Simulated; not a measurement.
**ZrPb3: candidate structures**

Aim: relax 2 candidate structures of ZrPb3 by the same steps and rank them by energy.

Program: an electronic-structure code. Level of theory: DFT PBE, scalar-relativistic, plane waves, PAW. These are calculated values, not measurements.

## (1) The starting structure

It takes space group Pm-3n (No. 223, cubic). Conventional cell: a = 6.087 Å, b = 6.087 Å, c = 6.087 Å, α = 90.00°, β = 90.00°, γ = 90.00°. Zr (site symmetry m-3) is surrounded by 12 Pb at 3.40 Å. Pb (site symmetry -4m2) is surrounded by 2 Pb at 3.04 Å and 4 Zr at 3.40 Å.

Structure file:

```cif
data_structure
_symmetry_space_group_name_H-M 'Pm-3n'
_symmetry_Int_Tables_number 223
_cell_length_a 6.0867
_cell_length_b 6.0867
_cell_length_c 6.0867
_cell_angle_alpha 90.000
_cell_angle_beta 90.000
_cell_angle_gamma 90.000
_cell_volume 225.50
loop_
_atom_site_label
_atom_site_type_symbol
_atom_site_symmetry_multiplicity
_atom_site_Wyckoff_symbol
_atom_site_fract_x
_atom_site_fract_y
_atom_site_fract_z
_atom_site_occupancy
Zr1 Zr 2 a 0.00000 0.00000 0.00000 1
Pb1 Pb 6 c 0.00000 0.50000 0.25000 1
```

This is candidate A: A15 type (Pm-3n, No. 223).

## (2) Quick check of gap, pressure and forces (candidate A)

Contents of input.yaml:

```yaml
crystal:
  lattice:
    - [6.0866653519, 0.0, 0.0]
    - [0.0, 6.0866653519, 0.0]
    - [0.0, 0.0, 6.0866653519]
  atoms:
    - { symbol: Zr, position: [0.0, 0.0, 0.0] }
    - { symbol: Zr, position: [0.5, 0.5, 0.5] }
    - { symbol: Pb, position: [0.0, 0.5, 0.25] }
    - { symbol: Pb, position: [0.0, 0.5, 0.75] }
    - { symbol: Pb, position: [0.25, 0.0, 0.5] }
    - { symbol: Pb, position: [0.75, 0.0, 0.5] }
    - { symbol: Pb, position: [0.5, 0.75, 0.0] }
    - { symbol: Pb, position: [0.5, 0.25, 0.0] }
basis:
  ecutwfc: 420
kpoints:
  mp_grid: { grid: [4, 4, 4] }
hamiltonian:
  xc: pbe
scf:
  occupations: { method: gaussian, width: 0.1 }
  lower_state_search: "off"
output:
  forces: true
  stress: true
  eigenvalues: true
```

On the command line:

```sh
$ dft run input.yaml --threads 1 --pin off --max-ram 2560MiB --backend cpu --events-out ev --progress --plain --runs-dir out
```

The program printed, shortened:

```text
[...]
SCF converged after 6 iterations
Free energy (F): -79804.756528 eV
[...]
E sigma→0 (E₀):  -79804.734249 eV
Entropy (-TS):   -0.044558 eV (-5.570 meV/atom)
Fermi energy:    11.833611 eV
[...]
--- Forces (eV/Å), atoms counted from 1 ---
  atom   1  Zr    -0.00000000    -0.00000000    -0.00000000
  atom   2  Zr     0.00000000     0.00000000     0.00000000
  atom   3  Pb    -0.00000000     0.00000000     0.00000000
  atom   4  Pb    -0.00000000     0.00000000     0.00000000
  atom   5  Pb     0.00000000    -0.00000000     0.00000000
  atom   6  Pb    -0.00000000     0.00000000     0.00000000
  atom   7  Pb     0.00000000     0.00000000     0.00000000
  atom   8  Pb    -0.00000000    -0.00000000     0.00000000
[...]
--- Stress (GPa, compression-positive) ---
       -0.848378       0.000000       0.000000
        0.000000      -0.848378       0.000000
        0.000000       0.000000      -0.848378
  P = ⅓ Tr σ = -0.8484 GPa (-8.484 kbar)
--- Band table (eV; the first three rows and the last of 10) ---
[...]
```

It took 8.2 s on 1 thread of Intel Xeon Platinum 8375C at 2.90GHz (Ice Lake), shared host; peak memory 0.57 GiB.

Read-out: pressure -0.8 GPa, largest force 0.00 eV/Å, gap on this mesh none (metal). The gap decides the next run's mesh: 6×6×6 points.

## (3) The relaxation (candidate A)

Edit input.yaml of step 2 so:

```diff
@@ -17,3 +17,3 @@
 kpoints:
-  mp_grid: { grid: [4, 4, 4] }
+  mp_grid: { grid: [6, 6, 6] }
 hamiltonian:
@@ -22,3 +22,2 @@
   occupations: { method: gaussian, width: 0.1 }
-  lower_state_search: "off"
 output:
@@ -27 +26,6 @@
   eigenvalues: true
+relax:
+  adjacent_minimum: "off"
+  f_tol: 0.01
+  max_steps: 80
+  cell: { stress_tol: 0.05 }
```

On the command line:

```sh
$ dft run input.yaml --threads 1 --pin off --max-ram 2560MiB --backend cpu --events-out ev --progress --plain --runs-dir out
```

The program printed:

```text
Warning: RAYON_NUM_THREADS=1 ignored (pool sized by the plan → 1); use --threads N
Engine: dft, x86_64-unknown-linux-gnu
Pseudopotentials: kind: paw
Pseudopotential: Zr, paw, valence charge 12, recommended cutoff 420 eV (normal), Zr.paw
Pseudopotential: Pb, paw, valence charge 14, recommended cutoff 420 eV (normal), Pb.paw
Functional definition: PBE
  parameter kappa = 0.804
  parameter beta = 0.06672455060314922
  exchange = pbe_x(kappa = kappa, mu = beta*pi^2/3)
  correlation = pbe_c(beta = beta)
Crystal: 8 atoms, lattice volume = 225.496 Å³
Basis set: ecut = 420 eV, 4385 PW (Γ), exchange–correlation on 90×90×90 points (8 copies of the dense FFT grid, shifted against one another)
Bands: 65, of which v1, the nominal top of the filled ones, is band 54 counted from 1 (53 counted from 0)
Symmetry: 48 space group operations
Space group: Pm-3n (ITA 223), of the structure as read, at distance tolerance 6.1e-5 Å
k-points: 20 of 216
Non-local potential: Zr, projectors of the file, l = 0: 3, l = 1: 2, l = 2: 2, l = 3: 2
Non-local potential: Pb, projectors of the file, l = 0: 2, l = 1: 2, l = 2: 2, l = 3: 2
PAW form: soft (Blöchl's): semilocal exchange-correlation on the pseudo side does not see the compensation charge
PAW one-centre angular grid: Zr, 590 points (default); XC on 64 Gauss nodes
PAW one-centre angular grid: Pb, 590 points (default); XC on 64 Gauss nodes
Initial density: superposition of atomic densities (neutral atoms: chi_scale 0, normalization atom), corrected by the library's trained network
Initial wavefunctions: pseudopotential atomic-orbital guess
Functional: x = pbe(κ = 0.804, μ = 0.2195149727645171), c = pbe(β = 0.06672455060314922)
SCF iter   1: F=—  HF=-79804.658315 eV  |F-HF|=—  |Δ(HF+E_count)|=         —  Δρ=3.96e-3  dr2=7.59e-2  ethr=1.77e-3  ⟨swp⟩=7.6  Hψ=5262  notcnv=0
preconditioner: auto → Kerker (q_TF=auto, 2.413 Å⁻¹)  [metal: Δε(μ)=0.014 eV  Ē_g=14.000 eV  σ=0.100 eV  W_gap=0.08  n_scr=56 (ndim 8)  ℏωp=23.7 eV  f_vac=0.000  D(μ)=10.07/eV (n_scr^D=80)]
SCF iter   2: F=—  HF=-79804.654645 eV  |F-HF|=—  |Δ(HF+E_count)|=   3.67e-3  Δρ=2.34e-3  dr2=2.60e-2  ethr=7.03e-5  ⟨swp⟩=1.2  Hψ=1528  notcnv=0
SCF iter   3: F=—  HF=-79804.651776 eV  |F-HF|=—  |Δ(HF+E_count)|=   2.87e-3  Δρ=2.90e-4  dr2=2.70e-4  ethr=2.41e-5  ⟨swp⟩=2.0  Hψ=1437  notcnv=0
SCF iter   4: F=—  HF=-79804.651787 eV  |F-HF|=—  |Δ(HF+E_count)|=   1.15e-5  Δρ=8.66e-5  dr2=2.62e-5  ethr=2.50e-7  ⟨swp⟩=2.4  Hψ=2333  notcnv=0
SCF iter   5: F=—  HF=-79804.651704 eV  |F-HF|=—  |Δ(HF+E_count)|=   8.36e-5  Δρ=2.57e-5  dr2=1.69e-6  ethr=2.42e-8  ⟨swp⟩=2.0  Hψ=1549  notcnv=0
SCF iter   6: F=—  HF=-79804.651704 eV  |F-HF|=—  |Δ(HF+E_count)|=   3.09e-7  Δρ=7.12e-6  dr2=1.71e-7  ethr=1.56e-9  ⟨swp⟩=2.0  Hψ=1547  notcnv=0
SCF iter   7: F=-79804.651704 eV  HF=-79804.651704 eV  |F-HF|=3.16e-9  |Δ(HF+E_count)|=   1.16e-8  Δρ=1.95e-6  dr2=8.98e-9  ethr=9.26e-11  ⟨swp⟩=10.5  Hψ=5585  notcnv=0
SCF 1 converged in 7 iterations: F = -79804.651704 eV  dr2 = 8.98e-9
relax step   1: F+E_penalty+E_count = -79804.65170412 eV  Δ(F+E_penalty+E_count) = +0.000e0 eV  max|allowed force component| = 5.558e-17 eV/Å  Δτ_max = 0.0000 Å  P = -0.692 GPa  Ω = 225.496 Å³  (7 SCF iters, dr2 threshold 1.00e-7 eV, accepted)
Crystal: 8 atoms, lattice volume = 221.187 Å³
Initial density: handed on by an earlier stage of this run
Initial wavefunctions: those handed on with the density
iter 1 solved again at ethr=1.79e-5 eV; its pass at ethr=3.10e-3 eV (dr2=1.94e-2 eV) is discarded
SCF iter   1: F=—  HF=-79804.660286 eV  |F-HF|=—  |Δ(HF+E_count)|=         —  Δρ=1.58e-3  dr2=2.02e-2  ethr=1.79e-5  ⟨swp⟩=1.9  Hψ=6302  notcnv=0
preconditioner: auto → Kerker (q_TF=auto, 2.421 Å⁻¹)  [metal: Δε(μ)=0.006 eV  Ē_g=13.964 eV  σ=0.100 eV  W_gap=0.04  n_scr=56 (ndim 8)  ℏωp=23.9 eV  f_vac=0.000  D(μ)=10.59/eV (n_scr^D=92)]
SCF iter   2: F=—  HF=-79804.657781 eV  |F-HF|=—  |Δ(HF+E_count)|=   2.50e-3  Δρ=8.71e-4  dr2=6.04e-3  ethr=1.79e-5  ⟨swp⟩=1.8  Hψ=1350  notcnv=0
SCF iter   3: F=—  HF=-79804.656719 eV  |F-HF|=—  |Δ(HF+E_count)|=   1.06e-3  Δρ=9.74e-5  dr2=4.25e-5  ethr=5.59e-6  ⟨swp⟩=2.0  Hψ=1474  notcnv=0
SCF iter   4: F=—  HF=-79804.656639 eV  |F-HF|=—  |Δ(HF+E_count)|=   8.07e-5  Δρ=2.81e-5  dr2=2.13e-6  ethr=3.93e-8  ⟨swp⟩=2.0  Hψ=1629  notcnv=0
iter 5 did not close the SCF: its close was put off for the readings that it lacked (scf_convergence_deferred on its scf_iter line)
SCF iter   5: F=-79804.656639 eV  HF=-79804.656639 eV  |F-HF|=1.20e-8  |Δ(HF+E_count)|=   2.11e-7  Δρ=7.02e-6  dr2=1.57e-7  ethr=1.97e-9  ⟨swp⟩=2.5  Hψ=2394  notcnv=0
SCF iter   6: F=-79804.656639 eV  HF=-79804.656639 eV  |F-HF|=4.37e-9  |Δ(HF+E_count)|=   9.75e-9  Δρ=1.84e-6  dr2=1.22e-8  ethr=1.45e-10  ⟨swp⟩=4.7  Hψ=4881  notcnv=0
SCF 2 converged in 6 iterations: F = -79804.656639 eV  dr2 = 1.22e-8
relax step   2: F+E_penalty+E_count = -79804.65663856 eV  Δ(F+E_penalty+E_count) = -4.934e-3 eV  max|allowed force component| = 7.532e-17 eV/Å  Δτ_max = 0.0000 Å  P = +0.386 GPa  Ω = 221.187 Å³  energy of the carried Pulay correction = +5.594e-4 eV  (6 SCF iters, dr2 threshold 8.00e-7 eV, accepted)
Crystal: 8 atoms, lattice volume = 222.711 Å³
iter 1 solved again at ethr=2.23e-6 eV; its pass at ethr=3.10e-3 eV (dr2=2.41e-3 eV) is discarded
SCF iter   1: F=—  HF=-79804.658778 eV  |F-HF|=—  |Δ(HF+E_count)|=         —  Δρ=5.74e-4  dr2=2.69e-3  ethr=2.23e-6  ⟨swp⟩=2.8  Hψ=6312  notcnv=0
preconditioner: auto → Kerker (q_TF=auto, 2.418 Å⁻¹)  [metal: Δε(μ)=0.032 eV  Ē_g=13.984 eV  σ=0.100 eV  W_gap=0.18  n_scr=56 (ndim 8)  ℏωp=23.9 eV  f_vac=0.000  D(μ)=10.36/eV (n_scr^D=80)]
SCF iter   2: F=—  HF=-79804.658447 eV  |F-HF|=—  |Δ(HF+E_count)|=   3.32e-4  Δρ=3.13e-4  dr2=7.85e-4  ethr=2.23e-6  ⟨swp⟩=1.9  Hψ=1356  notcnv=0
SCF iter   3: F=—  HF=-79804.658305 eV  |F-HF|=—  |Δ(HF+E_count)|=   1.42e-4  Δρ=3.72e-5  dr2=7.14e-6  ethr=7.27e-7  ⟨swp⟩=2.0  Hψ=1473  notcnv=0
SCF iter   4: F=—  HF=-79804.658222 eV  |F-HF|=—  |Δ(HF+E_count)|=   8.27e-5  Δρ=1.21e-5  dr2=4.29e-7  ethr=6.61e-9  ⟨swp⟩=2.0  Hψ=1611  notcnv=0
iter 5 did not close the SCF: its close was put off for the readings that it lacked (scf_convergence_deferred on its scf_iter line)
SCF iter   5: F=-79804.658222 eV  HF=-79804.658222 eV  |F-HF|=6.26e-10  |Δ(HF+E_count)|=   7.90e-8  Δρ=2.81e-6  dr2=2.30e-8  ethr=3.97e-10  ⟨swp⟩=2.7  Hψ=2482  notcnv=0
SCF iter   6: F=-79804.658222 eV  HF=-79804.658222 eV  |F-HF|=2.33e-10  |Δ(HF+E_count)|=   2.08e-9  Δρ=6.93e-7  dr2=1.55e-9  ethr=2.13e-11  ⟨swp⟩=3.0  Hψ=4443  notcnv=0
SCF 3 converged in 6 iterations: F = -79804.658222 eV  dr2 = 1.55e-9
relax step   3: F+E_penalty+E_count = -79804.65822201 eV  Δ(F+E_penalty+E_count) = -1.583e-3 eV  max|allowed force component| = 1.113e-16 eV/Å  Δτ_max = 0.0000 Å  P = -0.009 GPa  Ω = 222.711 Å³  energy of the carried Pulay correction = +3.602e-4 eV  (6 SCF iters, dr2 threshold 3.73e-7 eV, accepted)
Initial wavefunctions: pseudopotential atomic-orbital guess (no wavefunctions were taken with the density)
iter 1 solved again at ethr=1.77e-8 eV; its pass at ethr=3.10e-3 eV (dr2=1.91e-5 eV) is discarded
SCF iter   1: F=—  HF=-79804.657955 eV  |F-HF|=—  |Δ(HF+E_count)|=         —  Δρ=1.67e-5  dr2=1.19e-7  ethr=1.77e-8  ⟨swp⟩=4.2  Hψ=9595  notcnv=0
preconditioner: auto → Kerker (q_TF=auto, 2.418 Å⁻¹)  [metal: Δε(μ)=0.027 eV  Ē_g=13.969 eV  σ=0.100 eV  W_gap=0.15  n_scr=56 (ndim 8)  ℏωp=23.9 eV  f_vac=0.000  D(μ)=10.43/eV (n_scr^D=80)]
SCF iter   2: F=—  HF=-79804.657871 eV  |F-HF|=—  |Δ(HF+E_count)|=   8.42e-5  Δρ=8.60e-6  dr2=2.89e-8  ethr=1.10e-10  ⟨swp⟩=2.2  Hψ=2209  notcnv=0
SCF iter   3: F=—  HF=-79804.657871 eV  |F-HF|=—  |Δ(HF+E_count)|=   2.41e-8  Δρ=1.16e-6  dr2=1.05e-9  ethr=2.67e-11  ⟨swp⟩=2.0  Hψ=2134  notcnv=0
iter 4 did not close the SCF: its close was put off for the readings that it lacked (scf_convergence_deferred on its scf_iter line)
SCF iter   4: F=-79804.657871 eV  HF=-79804.657871 eV  |F-HF|=1.46e-11  |Δ(HF+E_count)|=  2.47e-10  Δρ=9.89e-8  dr2=3.16e-11  ethr=1.00e-12  ⟨swp⟩=2.8  Hψ=2291  notcnv=0
iter 5 did not close the SCF: its close was put off for the readings that it lacked (scf_convergence_deferred on its scf_iter line)
SCF iter   5: F=-79804.657871 eV  HF=-79804.657871 eV  |F-HF|=2.91e-11  |Δ(HF+E_count)|=    0.00e0  Δρ=3.93e-8  dr2=4.34e-12  ethr=1.00e-12  ⟨swp⟩=1.0  Hψ=1300  notcnv=0
iter 6 did not close the SCF: its close was put off for the readings that it lacked (scf_convergence_deferred on its scf_iter line)
SCF iter   6: F=-79804.657871 eV  HF=-79804.657871 eV  |F-HF|=2.91e-11  |Δ(HF+E_count)|=  2.91e-11  Δρ=9.45e-9  dr2=2.88e-13  ethr=1.00e-12  ⟨swp⟩=1.0  Hψ=1300  notcnv=0
iter 7 did not close the SCF: its close was put off for the readings that it lacked (scf_convergence_deferred on its scf_iter line)
SCF iter   7: F=-79804.657871 eV  HF=-79804.657871 eV  |F-HF|=4.37e-11  |Δ(HF+E_count)|=  4.37e-11  Δρ=2.78e-9  dr2=9.10e-15  ethr=1.00e-12  ⟨swp⟩=1.0  Hψ=1300  notcnv=0
SCF iter   8: F=-79804.657871 eV  HF=-79804.657871 eV  |F-HF|=4.37e-11  |Δ(HF+E_count)|=  7.28e-11  Δρ=3.53e-10  dr2=3.34e-16  ethr=1.00e-12  ⟨swp⟩=2.5  Hψ=3186  notcnv=0
SCF 4 converged in 8 iterations: F = -79804.657871 eV  dr2 = 3.34e-16
relax step   4: F+E_penalty+E_count = -79804.65787071 eV  Δ(F+E_penalty+E_count) = +3.513e-4 eV  max|allowed force component| = 3.354e-17 eV/Å  Δτ_max = 0.0000 Å  P = -0.009 GPa  Ω = 222.711 Å³  stress off target by 9.28e-3 GPa  SCF on the basis re-selected at this cell (its energy is not comparable with the rows above)  (8 SCF iters)
basis re-selected at this cell: Δ(F+E_penalty+E_count) = +3.513e-4 eV, ΔP = -0.000 GPa vs the last step (what re-selecting the basis moved, of the pressure what is left beyond the Pulay correction that the steps carried, after the strain that the cell walked since its last selection, with what the two solves' SCF thresholds leave and, on support functions, any second-order correction that the steps lacked; it is no measure of the basis error at this ecutwfc). This SCF's stress stands 9.28e-3 GPa from its target on what of the cell is left free (relax.cell.stress_tol is 5.00e-2 GPa) and its largest allowed force component is 3.35e-17 eV/Å (relax.f_tol is 1.00e-2 eV/Å): within both
SCF converged after 8 iterations
Free energy (F): -79804.657871 eV
Harris-Foulkes:  -79804.657871 eV  (|F-HF|=4.37e-11)
Internal energy: -79804.605724 eV  (E = F + TS)
E sigma→0 (E₀):  -79804.631797 eV
Entropy (-TS):   -0.052147 eV (-6.518 meV/atom)
Fermi energy:    11.968392 eV
--- Per-component energies (eV) ---
  E_band       = -383.269093
  E_kinetic    = 2401.416112
  E_local      = -7251.318662  (includes V_loc(G=0)·N_el)
  E_nonlocal   = 2261.041242
  E_hartree    = 2783.382362
  E_xc         = -1643.201291
  E_vxc        = -1171.692186  (∫ρ·V_xc dr)
  E_paw        = -68353.760937  (= ΣΔE_a)
  E_vpaw       = -2189.480678  (= ΣTr[D̂ρ^β])
  E_aug_tail   = 0.000357  (compensation charges beyond the density's cutoff)
  E_ewald      = -10002.164906
  E_smearing   = -0.052147  (= −TS)
  E_closure    = 0.000000  (closes the sum)
  Σ components = -79804.657871   (vs F -79804.657871, Δ=0.00e0)
--- Forces (eV/Å), atoms counted from 1 ---
  atom   1  Zr    -0.00000000     0.00000000     0.00000000
  atom   2  Zr     0.00000000    -0.00000000    -0.00000000
  atom   3  Pb    -0.00000000    -0.00000000    -0.00000000
  atom   4  Pb    -0.00000000    -0.00000000    -0.00000000
  atom   5  Pb    -0.00000000     0.00000000     0.00000000
  atom   6  Pb    -0.00000000    -0.00000000     0.00000000
  atom   7  Pb     0.00000000     0.00000000     0.00000000
  atom   8  Pb    -0.00000000    -0.00000000     0.00000000
  max |Σ_I F_I| component: 6.42e-17 eV/Å
--- Stress (GPa, compression-positive) ---
       -0.009279      -0.000000      -0.000000
       -0.000000      -0.009279       0.000000
        0.000000       0.000000      -0.009279
  P = ⅓ Tr σ = -0.0093 GPa (-0.093 kbar)
--- Band table (eV; the first three rows and the last of 20) ---
  k-point 0: bands = ["-37.8244", "-37.8242", "-15.8208", "-15.8208", "-15.8208", "-15.8186", "-15.8186", "-15.8186", "-5.2947", "-5.2821", "-5.2821", "-5.0264", "-5.0264", "-5.0264", "-4.9090", "-4.9090", "-4.9090", "-4.8498", "-4.7954", "-4.7954", "-4.7849", "-4.7774", "-4.7774", "-4.7774", "-4.7233", "-4.7233", "-4.7233", "-4.6508", "-4.6508", "-4.6219", "-4.6219", "-4.6219", "-4.6173", "-4.6173", "-4.6173", "-4.4387", "-4.4387", "-4.4387", "0.5860", "3.0548", "3.0548", "5.2896", "5.2896", "5.2896", "8.6952", "8.6952", "9.0060", "9.4671", "9.4671", "9.4671", "10.2908", "10.2908", "10.2908", "11.8656", "11.8656", "11.8656", "13.0176", "13.0176", "13.0176", "13.4538", "13.4538", "14.0082", "14.0082", "14.9174", "15.8456"]
  k-point 1: bands = ["-37.8243", "-37.8242", "-15.8208", "-15.8206", "-15.8206", "-15.8190", "-15.8187", "-15.8187", "-5.2904", "-5.2825", "-5.2293", "-5.0246", "-5.0149", "-5.0149", "-4.9236", "-4.9001", "-4.9001", "-4.8425", "-4.7931", "-4.7901", "-4.7822", "-4.7822", "-4.7779", "-4.7777", "-4.7261", "-4.7201", "-4.7201", "-4.6622", "-4.6591", "-4.6421", "-4.6421", "-4.6208", "-4.6208", "-4.6160", "-4.6110", "-4.4950", "-4.4362", "-4.4362", "0.7005", "2.8108", "3.1542", "5.0275", "5.3074", "5.3074", "8.2495", "8.7430", "9.0867", "9.0867", "9.4912", "10.3492", "10.3813", "10.7987", "10.7987", "11.7431", "11.9352", "11.9510", "11.9510", "12.9842", "12.9842", "13.5003", "13.5822", "13.9823", "14.2218", "15.4812", "15.8788"]
  k-point 2: bands = ["-37.8243", "-37.8243", "-15.8208", "-15.8201", "-15.8201", "-15.8198", "-15.8190", "-15.8190", "-5.2881", "-5.2838", "-5.0762", "-5.0148", "-4.9931", "-4.9931", "-4.9556", "-4.8702", "-4.8702", "-4.8229", "-4.7883", "-4.7883", "-4.7876", "-4.7828", "-4.7825", "-4.7628", "-4.7337", "-4.7150", "-4.7150", "-4.6995", "-4.6995", "-4.6787", "-4.6733", "-4.6483", "-4.6231", "-4.6231", "-4.6076", "-4.6042", "-4.4317", "-4.4317", "1.0377", "2.2229", "3.4483", "4.4871", "5.3447", "5.3447", "8.0939", "8.6712", "8.6712", "8.7365", "10.4352", "10.6381", "10.9647", "11.4214", "11.4870", "11.4870", "11.5232", "12.2172", "12.2172", "12.9131", "12.9131", "13.4006", "13.8198", "14.0404", "14.1950", "14.9636", "14.9636"]
  k-point 19: bands = ["-37.8243", "-37.8243", "-15.8201", "-15.8201", "-15.8201", "-15.8201", "-15.8201", "-15.8201", "-4.8775", "-4.8775", "-4.8775", "-4.8775", "-4.8775", "-4.8775", "-4.8495", "-4.8495", "-4.8495", "-4.8495", "-4.8495", "-4.8495", "-4.8218", "-4.8218", "-4.8218", "-4.8218", "-4.7689", "-4.7689", "-4.7365", "-4.7365", "-4.7365", "-4.7365", "-4.7365", "-4.7365", "-4.6996", "-4.6996", "-4.6996", "-4.6996", "-4.6996", "-4.6996", "3.1527", "3.1527", "3.1527", "3.1527", "3.1527", "3.1527", "7.8530", "7.8530", "11.3640", "11.3640", "11.3640", "11.3640", "12.2199", "12.2199", "12.2199", "12.2199", "12.2199", "12.2199", "12.5307", "12.5307", "12.5307", "12.5307", "12.5307", "12.5307", "15.5525", "15.5525", "15.5525"]
--- Relaxed structure (3 steps of the walk, 3 accepted, 1 SCFs on fresh bases) ---
  F+E_penalty+E_count = -79804.65787071 eV   max|allowed force component| = 3.354e-17 eV/Å   (the final SCF, on the basis selected at the relaxed cell)
  cell:  # Å, volume = 222.7112 Å³
    - [6.061508336032048, 1.2839532962581572e-34, 0.0]
    - [2.5679065925163148e-34, 6.061508336032048, 0.0]
    - [0.0, 0.0, 6.061508336032048]
  atoms:
    - { symbol: Zr, position: [9.302243723146795e-35, -4.8616293838895897e-36, 4.944029881921618e-36] }
    - { symbol: Zr, position: [0.5, 0.5, 0.5] }
    - { symbol: Pb, position: [-1.0078353413985947e-34, 0.5, 0.25] }
    - { symbol: Pb, position: [-1.2715169351010805e-34, 0.5, 0.75] }
    - { symbol: Pb, position: [0.25, 1.6892102096565525e-35, 0.5] }
    - { symbol: Pb, position: [0.75, 1.4345926707375893e-34, 0.5] }
    - { symbol: Pb, position: [0.5, 0.75, 8.899253787458911e-36] }
    - { symbol: Pb, position: [0.5, 0.25, -8.240049803202694e-36] }
```

Wall time 82 s (1 thread of Intel Xeon Platinum 8375C at 2.90GHz (Ice Lake), shared host); peak memory 0.65 GiB.

Relaxation path:

| step | energy from step 1 (eV/cell) | largest force component (eV/Å) | pressure (GPa) | volume (Å³) |
| --- | --- | --- | --- | --- |
| 1 | 0.0000 | 0.0000 | -0.69 | 225.50 |
| 2 | -0.0049 | 0.0000 | 0.39 | 221.19 |
| 3 | -0.0065 | 0.0000 | -0.01 | 222.71 |
| 4 | -0.0062 | 0.0000 | -0.01 | 222.71 |

Step 1 is the start. Step 4 repeats the geometry before it on a plane-wave basis chosen anew for that cell, so its energy need not be comparable with the rows above.

|  | before | after | change |
| --- | --- | --- | --- |
| a (Å) | 6.087 | 6.062 | -0.4 % |
| b (Å) | 6.087 | 6.062 | -0.4 % |
| c (Å) | 6.087 | 6.062 | -0.4 % |
| volume (Å³/atom) | 28.19 | 27.84 | -1.2 % |
| shortest distance (Å) | 3.043 | 3.031 | -0.4 % |
| space group (0.01 Å) | Pm-3n | Pm-3n | same |

Forces and stress were held to the start's 48 operations: a distortion of lower symmetry was not tested.

(Continued in part 2 of 4.)
